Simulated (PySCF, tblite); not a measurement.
# C₅H₆O: Lewis adducts

Wanted: Lewis adducts for C₅H₆O (`CC1=CC(=O)C1`).

Computed with tblite 0.8.0 and PySCF 2.14.0 and routines of our own; the level stands in each step. Atoms count from 0.

### 1 The system as given

12 atoms, charge 0, multiplicity 1; geometry from: start built from the parent or by distance geometry.

### 2 Geometry optimisation with GFN2-xTB

What the job is given:

```
{"job": {"kind": "relax", "xc": "GFN2-xTB", "basis": "xTB"}, "charge": 0, "multiplicity": 1}
C     -1.708600     0.022800    -0.213700
C     -0.228400     0.044400    -0.178300
C      0.732300     0.281300    -1.038300
C      1.725400     0.043500    -0.049500
O      2.994100     0.041700    -0.013100
C      0.680000    -0.260600     0.971300
H     -2.094700    -0.986700    -0.031300
H     -2.106700     0.483900    -1.131200
H     -2.048800     0.663000     0.659500
H      0.788900     0.568200    -2.073200
H      0.628700     0.440400     1.819300
H      0.640200    -1.343400     1.226400
```

On the command line:

```
OMP_NUM_THREADS=1 python redox_run.py task.json out
```

One launch serves the whole session: the jobs run in the order shown.

Log:

```text
step      E/eV     max force
  0    -483.06680    6.498
  1    -482.99888    9.497
  2    -483.40054    1.591
  3    -483.42404    1.113
  4    -483.44166    0.418
  5    -483.45550    0.437
  6    -483.46558    0.317
  7    -483.46769    0.123
  8    -483.46850    0.068
  9    -483.46909    0.120
 10    -483.46971    0.111
 11    -483.47023    0.074
 12    -483.47070    0.058
 13    -483.47108    0.063
 14    -483.47136    0.055
 15    -483.47160    0.052
 16    -483.47191    0.054
 17    -483.47229    0.085
 18    -483.47264    0.072
 19    -483.47284    0.035
 20    -483.47294    0.024
 21    -483.47304    0.042
 22    -483.47314    0.044
 23    -483.47320    0.022
 24    -483.47323    0.017
 25    -483.47326    0.021
 26    -483.47330    0.032
 27    -483.47335    0.031
 28    -483.47338    0.016
 29    -483.47341    0.013
 30    -483.47343    0.016
 31    -483.47345    0.020
 32    -483.47348    0.017
 33    -483.47352    0.020
 34    -483.47357    0.022
 35    -483.47362    0.028
 36    -483.47368    0.024
 37    -483.47373    0.020
 38    -483.47378    0.020
 39    -483.47384    0.032
 40    -483.47392    0.038
 41    -483.47399    0.026
 42    -483.47403    0.013
 43    -483.47405    0.011
 44    -483.47406    0.012
 45    -483.47407    0.011
 46    -483.47408    0.007
```

Step by step: (not every step is listed) (the energy doesn't fall at every step)

```csv
step,energy from step 0 (eV),largest force (eV/Å)
0,0.0000,6.4975
1,0.0679,9.4966
2,-0.3337,1.5906
3,-0.3572,1.1134
4,-0.3749,0.4176
5,-0.3887,0.4371
6,-0.3988,0.3169
7,-0.4009,0.1226
8,-0.4017,0.0682
11,-0.4034,0.0737
14,-0.4046,0.0548
17,-0.4055,0.0845
20,-0.4061,0.0244
23,-0.4064,0.0216
26,-0.4065,0.0322
29,-0.4066,0.0128
32,-0.4067,0.0168
35,-0.4068,0.0278
38,-0.4070,0.0203
41,-0.4072,0.0265
42,-0.4072,0.0130
43,-0.4072,0.0112
44,-0.4073,0.0121
45,-0.4073,0.0110
46,-0.4073,0.0073
```

Distances of close pairs at the start and the end, largest changes first:

```csv
bond,before (Å),after (Å),change (Å)
C3–O4,1.269,1.197,-0.072
C3–C5,1.492,1.548,+0.055
C2–C3,1.421,1.468,+0.046
C0–H8,1.135,1.090,-0.045
C1–C2,1.311,1.347,+0.036
C5–H11,1.113,1.089,-0.024
C1–C5,1.497,1.517,+0.020
C0–H7,1.101,1.087,-0.014
```

The next job starts from the end point, and lists it.

### 3 Infrared spectrum with GFN2-xTB

What the job is given:

```
{"job": {"kind": "ir", "xc": "GFN2-xTB", "basis": "xTB"}, "charge": 0, "multiplicity": 1}
C     -1.720503     0.050679    -0.202512
C     -0.247741     0.054860    -0.164054
C      0.734276     0.326685    -1.045427
C      1.785944     0.023772    -0.067245
O      2.982459     0.003692    -0.044550
C      0.688498    -0.289124     0.978314
H     -2.089882    -0.959603    -0.022597
H     -2.089743     0.399351    -1.163795
H     -2.115966     0.685369     0.590588
H      0.749823     0.640489    -2.072695
H      0.663797     0.382951     1.834920
H      0.661434    -1.320492     1.327000
```

Log:

```text
mode    cm-1     km/mol
  1      95.3      1.31
  2     116.1      1.96
  3     275.8      1.02
  4     394.7      6.01
  5     504.8     12.97
  6     524.3      0.44
  7     619.4      0.41
  8     803.8      2.21
  9     824.5     31.24
 10     940.6      0.94
 11     977.2     17.02
 12     979.3     14.85
 13    1000.1     38.95
 14    1038.1     39.83
 15    1063.6      1.67
 16    1150.2      3.67
 17    1173.3      3.85
 18    1286.5     44.09
 19    1386.2     21.74
 20    1439.3      8.83
 21    1452.7      7.72
 22    1456.6     23.56
 23    1658.6    242.33
 24    1866.3    517.27
 25    2990.9     13.82
 26    2995.2     17.13
 27    3004.3     24.25
 28    3012.0     14.91
 29    3046.1     18.39
 30    3132.0     23.31
ZPE 246.476  H(298)-E 264.909  G(298)-E 169.124 kJ/mol  S 321.26 J/(mol K)
```

Which atoms move in the most intense modes:

```csv
cm⁻¹,km/mol,atoms
824,31.2,"H9 58 %, C2 26 %"
1000,39.0,"C3 38 %, C5 32 %"
1038,39.8,"C2 33 %, C5 12 %"
1286,44.1,"C1 54 %, C5 14 %"
1457,23.6,"H6 39 %, H8 37 %, H7 17 %"
1659,242.3,"C1 56 %, C2 33 %"
1866,517.3,"C3 64 %, O4 32 %"
3004,24.2,"H11 48 %, H10 45 %"
```

### 4 Geometry optimisation at PBE0-D3(BJ)/def2-SVP

The job, as its differences from that of step 3:

```diff
@@ -1,2 +1,2 @@
-{"job": {"kind": "ir", "xc": "GFN2-xTB", "basis": "xTB"}, "charge": 0, "multiplicity": 1}
+{"job": {"xc": "PBE0", "basis": "def2-SVP", "d3": "d3bj", "grid": 1, "kind": "geom"}, "charge": 0, "multiplicity": 1}
 C     -1.720503     0.050679    -0.202512
```

Log:

```text
step   0  E = -268.81608483  max force = 0.012960
step   1  E = -268.81725043  max force = 0.002131
step   2  E = -268.81726703  max force = 0.000328
step   3  E = -268.81727024  max force = 0.000275
optimisation converged
```

Wall time 26 s (1 thread of Intel Xeon at 2.70GHz, shared host).

Step by step:

```csv
step,energy from step 0 (eV),largest force component (eV/Å)
0,0.0000,0.6664
1,-0.0317,0.1096
2,-0.0322,0.0169
3,-0.0323,0.0141
```

Distances of close pairs at the start and the end, largest changes first:

```csv
bond,before (Å),after (Å),change (Å)
C2–H9,1.074,1.092,+0.018
C2–C3,1.468,1.483,+0.015
C5–H11,1.089,1.103,+0.014
C5–H10,1.089,1.103,+0.014
C0–H8,1.090,1.103,+0.013
C0–H6,1.091,1.103,+0.012
C0–H7,1.087,1.098,+0.011
C1–C2,1.347,1.357,+0.009
```

The final coordinates are the input of the step that follows.

```csv
at the end point,value
point group (found at 0.08 Å tolerance),Cs
"rotational constants (GHz, main isotopes)","11.744, 2.446, 2.077"
dipole moment (D),4.07
```

### 5 Single point (C₅H₆O): wB97X-D3(BJ)/ma-def2-SVP

Geometry: PBE0-D3(BJ)/def2-SVP.

What the job is given:

```
{"job": {"kind": "sp", "xc": "wB97X", "basis": "ma-def2-SVP", "d3": "d3bj", "grid": 2}, "charge": 0, "multiplicity": 1}
C     -1.717891     0.052452    -0.210408
C     -0.241975     0.049388    -0.162335
C      0.738681     0.338970    -1.053784
C      1.795538     0.029821    -0.060408
O      2.992165     0.026547    -0.031511
C      0.694047    -0.306688     0.982496
H     -2.108156    -0.955819     0.007171
H     -2.100457     0.377305    -1.187332
H     -2.124843     0.715491     0.570989
H      0.737685     0.668683    -2.094830
H      0.663411     0.358261     1.862142
H      0.674248    -1.355928     1.322451
```

Log:

```text
coarse grid: 10240 points
cycle   1  E = -269.0632304087  dE =  1.197e+00  |g| = 7.615e-01  |ddm| = 5.728e+00
cycle   2  E = -268.9496762381  dE =  1.136e-01  |g| = 1.151e+00  |ddm| = 3.921e+00
cycle   3  E = -269.1958937685  dE = -2.462e-01  |g| = 4.824e-02  |ddm| = 2.328e+00
cycle   4  E = -269.1967530134  dE = -8.592e-04  |g| = 2.638e-02  |ddm| = 1.949e-01
cycle   5  E = -269.1969800242  dE = -2.270e-04  |g| = 8.398e-03  |ddm| = 7.726e-02
cycle   6  E = -269.1970128065  dE = -3.278e-05  |g| = 3.157e-03  |ddm| = 3.541e-02
cycle   7  E = -269.1970185724  dE = -5.766e-06  |g| = 1.750e-03  |ddm| = 1.750e-02
final grid: 99480 points
cycle   8  E = -269.2392828398  dE = -1.183e-05  |g| = 6.566e-03  |ddm| = 5.920e-02
cycle   9  E = -269.2392764037  dE =  6.436e-06  |g| = 9.061e-03  |ddm| = 1.889e-02
cycle  10  E = -269.2392916666  dE = -1.526e-05  |g| = 3.928e-04  |ddm| = 1.256e-02
cycle  11  E = -269.2392917069  dE = -4.025e-08  |g| = 1.805e-04  |ddm| = 9.361e-04
cycle  12  E = -269.2392917193  dE = -1.243e-08  |g| = 6.782e-05  |ddm| = 6.988e-04
cycle  13  E = -269.2392917209  dE = -1.621e-09  |g| = 1.991e-05  |ddm| = 1.583e-04
converged SCF energy = -269.2392917209
```

Run time: 9.5 s. Hardware: 1 thread of Intel Xeon at 2.70GHz, shared host; peak memory 0.58 GiB.

### 6 Relaxing the molecule with GFN2-xTB

This step treats C5H7O−, `C[C@@H]1C=C([O-])C1`.

What the job is given:

```
{"job": {"kind": "relax", "xc": "GFN2-xTB", "basis": "xTB"}, "charge": -1, "multiplicity": 1}
C     -1.701600     0.046300    -0.215700
C     -0.252700     0.058000    -0.185400
C      0.756100     0.331400    -1.050600
C      1.793000     0.044400    -0.081000
O      2.988900     0.022700    -0.020200
C      0.683000    -0.308400     0.973700
H     -2.107700    -0.950000    -0.003800
H     -2.089000     0.386300    -1.182300
H     -2.115800     0.708700     0.569800
H      0.728300     0.666000    -2.089500
H      0.656500     0.354300     1.855300
H      0.665800    -1.362600     1.322300
H     -0.406800     1.106300     0.136800
```

Log:

```text
step      E/eV     max force
  0    -500.20687    8.561
  1    -501.16163    7.380
  2    -501.74916    2.734
  3    -502.10176    2.327
  4    -502.34909    1.214
  5    -502.46650    0.799
  6    -502.54149    0.881
  7    -502.62788    0.841
  8    -502.69888    0.783
  9    -502.76155    0.828
 10    -502.80545    0.698
 11    -502.84127    0.524
 12    -502.86909    0.493
 13    -502.89361    0.456
 14    -502.91942    0.465
 15    -502.94872    0.448
 16    -502.97698    0.370
 17    -502.99786    0.287
 18    -503.01045    0.280
 19    -503.02091    0.252
 20    -503.03353    0.247
 21    -503.04534    0.255
 22    -503.05372    0.232
 23    -503.06007    0.238
 24    -503.06686    0.247
 25    -503.07595    0.213
 26    -503.08689    0.270
 27    -503.09762    0.242
 28    -503.10617    0.284
 29    -503.11396    0.266
 30    -503.11945    0.207
 31    -503.12628    0.210
 32    -503.12999    0.179
 33    -503.13425    0.144
 34    -503.13667    0.110
 35    -503.13870    0.100
 36    -503.14051    0.102
 37    -503.14225    0.082
 38    -503.14324    0.081
 39    -503.14366    0.051
 40    -503.14391    0.041
 41    -503.14422    0.054
 42    -503.14469    0.072
 43    -503.14526    0.091
 44    -503.14584    0.095
 45    -503.14642    0.065
 46    -503.14710    0.064
 47    -503.14796    0.084
 48    -503.14879    0.100
 49    -503.14943    0.108
 50    -503.14992    0.082
 51    -503.15036    0.050
 52    -503.15083    0.053
 53    -503.15124    0.055
 54    -503.15159    0.049
 55    -503.15189    0.037
 56    -503.15214    0.044
 57    -503.15231    0.033
 58    -503.15247    0.035
 59    -503.15264    0.037
 60    -503.15287    0.035
 61    -503.15313    0.044
 62    -503.15343    0.041
 63    -503.15370    0.044
 64    -503.15395    0.041
 65    -503.15412    0.030
 66    -503.15420    0.017
 67    -503.15424    0.016
 68    -503.15427    0.011
 69    -503.15428    0.007
```

Relaxation path: (not every step is listed)

```csv
step,energy from step 0 (eV),largest force (eV/Å)
0,0.0000,8.5611
1,-0.9548,7.3802
2,-1.5423,2.7339
3,-1.8949,2.3267
4,-2.1422,1.2141
5,-2.2596,0.7992
6,-2.3346,0.8814
7,-2.4210,0.8405
8,-2.4920,0.7826
13,-2.6867,0.4562
18,-2.8036,0.2801
23,-2.8532,0.2376
28,-2.8993,0.2840
33,-2.9274,0.1437
38,-2.9364,0.0813
43,-2.9384,0.0914
48,-2.9419,0.1002
53,-2.9444,0.0553
58,-2.9456,0.0348
63,-2.9468,0.0441
64,-2.9471,0.0414
65,-2.9472,0.0296
66,-2.9473,0.0172
67,-2.9474,0.0155
68,-2.9474,0.0114
69,-2.9474,0.0073
```

Close pairs (by a distance rule), those that changed most:

```csv
bond,before (Å),after (Å),change (Å)
C1–C2,1.357,1.500,+0.144
C2–C3,1.448,1.364,-0.085
C0–C1,1.449,1.533,+0.083
C3–O4,1.198,1.253,+0.055
C5–H11,1.110,1.094,-0.017
C0–H8,1.108,1.094,-0.014
C2–H9,1.092,1.081,-0.011
C1–C5,1.534,1.544,+0.010
```

The next job starts from the end point, and lists it.

### 7 Vibrational analysis with GFN2-xTB

What the job is given:

```
{"job": {"kind": "ir", "xc": "GFN2-xTB", "basis": "xTB"}, "charge": -1, "multiplicity": 1}
C     -1.628610    -0.075229    -0.238934
C     -0.289456     0.628511     0.006649
C      0.791562     0.414039    -1.011585
C      1.650360    -0.215870    -0.159716
O      2.791965    -0.732054    -0.167785
C      0.639420    -0.072704     1.021437
H     -1.456526    -1.121408    -0.487297
H     -2.158997     0.390528    -1.071782
H     -2.271932    -0.027138     0.644110
H      0.821190     0.687178    -2.057108
H      0.970922     0.556595     1.853562
H      0.247306    -1.010761     1.425075
H     -0.509120     1.681715     0.272742
```

Log:

```text
mode    cm-1     km/mol
  1     119.3      1.77
  2     204.3      0.13
  3     307.5      0.35
  4     437.1      1.77
  5     485.2     11.65
  6     498.3      9.35
  7     551.5     35.14
  8     691.0      1.49
  9     836.7     19.84
 10     895.8      9.37
 11     946.6     29.73
 12     952.4      3.25
 13     986.7     11.84
 14    1062.7      4.41
 15    1082.6     19.11
 16    1140.3      4.80
 17    1153.4     22.64
 18    1194.1      3.87
 19    1241.4     11.21
 20    1296.3    159.50
 21    1331.7     33.91
 22    1386.1      0.98
 23    1475.8      8.15
 24    1511.8      1.65
 25    1517.2      1.48
 26    1790.3    805.13
 27    2720.3    253.53
 28    2897.6    170.66
 29    2922.4    128.75
 30    2940.6    172.36
 31    2972.4     89.91
 32    3008.2    200.83
 33    3011.5     90.46
ZPE 272.563  H(298)-E 290.694  G(298)-E 195.913 kJ/mol  S 317.90 J/(mol K)
```

Which atoms move in the most intense modes:

```csv
cm⁻¹,km/mol,atoms
1296,159.5,"C2 36 %, O4 18 %, C3 17 %, H12 15 %"
1790,805.1,"C3 69 %, O4 15 %, C2 14 %"
2720,253.5,H12 93 %
2898,170.7,"H10 61 %, H11 29 %"
2922,128.8,"H11 62 %, H10 30 %"
2941,172.4,H8 86 %
3008,200.8,"H9 76 %, H6 16 %"
3012,90.5,"H6 76 %, H9 15 %"
```

### 8 Optimising the geometry at PBE0-D3(BJ)/def2-SVP

This step treats C₅H₇O−, `C[C@@H]1C=C([O-])C1`.

The job, as its differences from that of step 7:

```diff
@@ -1,2 +1,2 @@
-{"job": {"kind": "ir", "xc": "GFN2-xTB", "basis": "xTB"}, "charge": -1, "multiplicity": 1}
+{"job": {"xc": "PBE0", "basis": "def2-SVP", "d3": "d3bj", "grid": 1, "kind": "geom"}, "charge": -1, "multiplicity": 1}
 C     -1.628610    -0.075229    -0.238934
```

Log:

```text
step   0  E = -269.43553468  max force = 0.035112
step   1  E = -269.43790928  max force = 0.003117
step   2  E = -269.43794730  max force = 0.000454
step   3  E = -269.43794504  max force = 0.000966
step   4  E = -269.43794814  max force = 0.000586
step   5  E = -269.43794952  max force = 0.000131
optimisation converged
```

It took 44 s on 1 thread of Intel Xeon at 2.70GHz, shared host.

Along the way:

```csv
step,energy from step 0 (eV),largest force component (eV/Å)
0,0.0000,1.8055
1,-0.0646,0.1603
2,-0.0657,0.0233
3,-0.0656,0.0497
4,-0.0657,0.0301
5,-0.0657,0.0067
```

Distances of close pairs at the start and the end, largest changes first:

```csv
bond,before (Å),after (Å),change (Å)
C2–C3,1.364,1.399,+0.035
C2–H9,1.081,1.098,+0.017
C0–H6,1.089,1.104,+0.015
C0–H8,1.094,1.108,+0.015
C5–H11,1.094,1.108,+0.014
C0–H7,1.092,1.105,+0.014
C5–H10,1.095,1.108,+0.013
C3–O4,1.253,1.241,-0.012
```

The end geometry stands in the next job.

```csv
at the end point,value
point group (found at 0.08 Å tolerance),C1
"rotational constants (GHz, main isotopes)","9.492, 2.463, 2.202"
```

### 9 Single point (C5H7O−, C[C@@H]1C=C([O-])C1): wB97X-D3(BJ)/ma-def2-SVP

Geometry: PBE0-D3(BJ)/def2-SVP.

What the job is given:

```
{"job": {"kind": "sp", "xc": "wB97X", "basis": "ma-def2-SVP", "d3": "d3bj", "grid": 2}, "charge": -1, "multiplicity": 1}
C     -1.632995    -0.131793    -0.242231
C     -0.320565     0.607242     0.012096
C      0.776325     0.474204    -1.012708
C      1.689231    -0.141250    -0.149864
O      2.846834    -0.587682    -0.152086
C      0.649536    -0.073368     1.014326
H     -1.426163    -1.190752    -0.475531
H     -2.168259     0.293844    -1.110501
H     -2.323075    -0.090364     0.623783
H      0.826330     0.788143    -2.064076
H      0.950730     0.550908     1.878471
H      0.305798    -1.052547     1.402682
H     -0.583565     1.647194     0.330538
```

Log:

```text
coarse grid: 10856 points
cycle   1  E = -269.6885072038  dE =  9.871e-01  |g| = 7.909e-01  |ddm| = 5.250e+00
cycle   2  E = -269.6107514406  dE =  7.776e-02  |g| = 1.087e+00  |ddm| = 3.456e+00
cycle   3  E = -269.8344437256  dE = -2.237e-01  |g| = 9.898e-02  |ddm| = 2.002e+00
cycle   4  E = -269.8366891223  dE = -2.245e-03  |g| = 4.681e-02  |ddm| = 3.073e-01
cycle   5  E = -269.8373036765  dE = -6.146e-04  |g| = 6.716e-03  |ddm| = 1.278e-01
cycle   6  E = -269.8373349062  dE = -3.123e-05  |g| = 4.112e-03  |ddm| = 4.946e-02
cycle   7  E = -269.8373436284  dE = -8.722e-06  |g| = 1.224e-03  |ddm| = 3.041e-02
final grid: 104856 points
cycle   8  E = -269.8806788366  dE = -1.441e-05  |g| = 5.931e-03  |ddm| = 7.224e-02
cycle   9  E = -269.8806741050  dE =  4.732e-06  |g| = 8.060e-03  |ddm| = 1.716e-02
cycle  10  E = -269.8806861315  dE = -1.203e-05  |g| = 3.148e-04  |ddm| = 1.057e-02
cycle  11  E = -269.8806862044  dE = -7.291e-08  |g| = 2.420e-04  |ddm| = 4.975e-03
cycle  12  E = -269.8806862317  dE = -2.737e-08  |g| = 5.161e-05  |ddm| = 2.973e-03
cycle  13  E = -269.8806862360  dE = -4.310e-09  |g| = 3.116e-05  |ddm| = 1.979e-03
converged SCF energy = -269.8806862360
```

Run time: 11 s. Hardware: 1 thread of Intel Xeon at 2.70GHz, shared host; peak memory 0.59 GiB.

### 10 Single point (C5H7O−, C[C@@H]1C=C([O-])C1): wB97X-D3(BJ)/ma-def2-SVP in water

Geometry: PBE0-D3(BJ)/def2-SVP.

The job, as its differences from that of step 9:

```diff
@@ -1,2 +1,2 @@
-{"job": {"kind": "sp", "xc": "wB97X", "basis": "ma-def2-SVP", "d3": "d3bj", "grid": 2}, "charge": -1, "multiplicity": 1}
+{"job": {"kind": "sp", "xc": "wB97X", "basis": "ma-def2-SVP", "d3": "d3bj", "grid": 2, "solvent": "water"}, "charge": -1, "multiplicity": 1}
 C     -1.632995    -0.131793    -0.242231
```

Log:

```text
final grid: 104856 points
cycle   1  E = -269.9765166092  dE = -3.975e-03  |g| = 4.413e-02  |ddm| = 9.835e-01
cycle   2  E = -269.9769568339  dE = -4.402e-04  |g| = 3.955e-02  |ddm| = 3.036e-01
cycle   3  E = -269.9772911521  dE = -3.343e-04  |g| = 1.019e-02  |ddm| = 6.651e-02
cycle   4  E = -269.9773440142  dE = -5.286e-05  |g| = 4.419e-03  |ddm| = 7.114e-02
cycle   5  E = -269.9773558003  dE = -1.179e-05  |g| = 7.344e-04  |ddm| = 3.182e-02
cycle   6  E = -269.9773565041  dE = -7.038e-07  |g| = 3.551e-04  |ddm| = 8.595e-03
cycle   7  E = -269.9773565992  dE = -9.512e-08  |g| = 1.277e-04  |ddm| = 3.189e-03
cycle   8  E = -269.9773566141  dE = -1.485e-08  |g| = 4.312e-05  |ddm| = 1.325e-03
cycle   9  E = -269.9773566156  dE = -1.492e-09  |g| = 1.555e-05  |ddm| = 5.504e-04
converged SCF energy = -269.9773566156
```

Wall time 13 s (1 thread of Intel Xeon at 2.70GHz, shared host); peak memory 0.69 GiB.

### 11 Single point (C₅H₆O): wB97X-D3(BJ)/ma-def2-SVP in water

Geometry: PBE0-D3(BJ)/def2-SVP.

What the job is given:

```
{"job": {"kind": "sp", "xc": "wB97X", "basis": "ma-def2-SVP", "d3": "d3bj", "grid": 2, "solvent": "water"}, "charge": 0, "multiplicity": 1}
C     -1.717891     0.052452    -0.210408
C     -0.241975     0.049388    -0.162335
C      0.738681     0.338970    -1.053784
C      1.795538     0.029821    -0.060408
O      2.992165     0.026547    -0.031511
C      0.694047    -0.306688     0.982496
H     -2.108156    -0.955819     0.007171
H     -2.100457     0.377305    -1.187332
H     -2.124843     0.715491     0.570989
H      0.737685     0.668683    -2.094830
H      0.663411     0.358261     1.862142
H      0.674248    -1.355928     1.322451
```

Log:

```text
final grid: 99480 points
cycle   1  E = -269.2497048865  dE = -1.622e-03  |g| = 4.275e-02  |ddm| = 6.065e-01
cycle   2  E = -269.2497777385  dE = -7.285e-05  |g| = 4.594e-02  |ddm| = 1.571e-01
cycle   3  E = -269.2501926124  dE = -4.149e-04  |g| = 6.956e-03  |ddm| = 6.214e-02
cycle   4  E = -269.2502198245  dE = -2.721e-05  |g| = 3.324e-03  |ddm| = 3.744e-02
cycle   5  E = -269.2502242039  dE = -4.379e-06  |g| = 5.460e-04  |ddm| = 1.064e-02
cycle   6  E = -269.2502245752  dE = -3.713e-07  |g| = 3.163e-04  |ddm| = 4.230e-03
cycle   7  E = -269.2502246402  dE = -6.500e-08  |g| = 9.605e-05  |ddm| = 1.878e-03
cycle   8  E = -269.2502246463  dE = -6.073e-09  |g| = 2.439e-05  |ddm| = 4.301e-04
converged SCF energy = -269.2502246463
```

Wall time 10 s (1 thread of Intel Xeon at 2.70GHz, shared host); peak memory 0.66 GiB.

### 12 Single point (H−): wB97X-D3(BJ)/aug-cc-pVQZ in water

Geometry: atom.

What the job is given:

```
{"job": {"kind": "sp", "xc": "wB97X", "basis": "aug-cc-pVQZ", "d3": "d3bj", "grid": 2, "solvent": "water"}, "charge": -1, "multiplicity": 1}
H      0.000000     0.000000     0.000000
```

Log:

```text
final grid: 5376 points
cycle   1  E = -0.6614420995  dE = -2.547e-02  |g| = 6.532e-02  |ddm| = 5.429e-01
cycle   2  E = -0.6652462387  dE = -3.804e-03  |g| = 2.347e-02  |ddm| = 2.432e-01
cycle   3  E = -0.6659878806  dE = -7.416e-04  |g| = 2.179e-03  |ddm| = 1.383e-01
cycle   4  E = -0.6659961588  dE = -8.278e-06  |g| = 1.140e-04  |ddm| = 1.503e-02
cycle   5  E = -0.6659961632  dE = -4.400e-09  |g| = 1.569e-05  |ddm| = 4.564e-04
converged SCF energy = -0.6659961632
```


(Continued in part 2 of 4.)
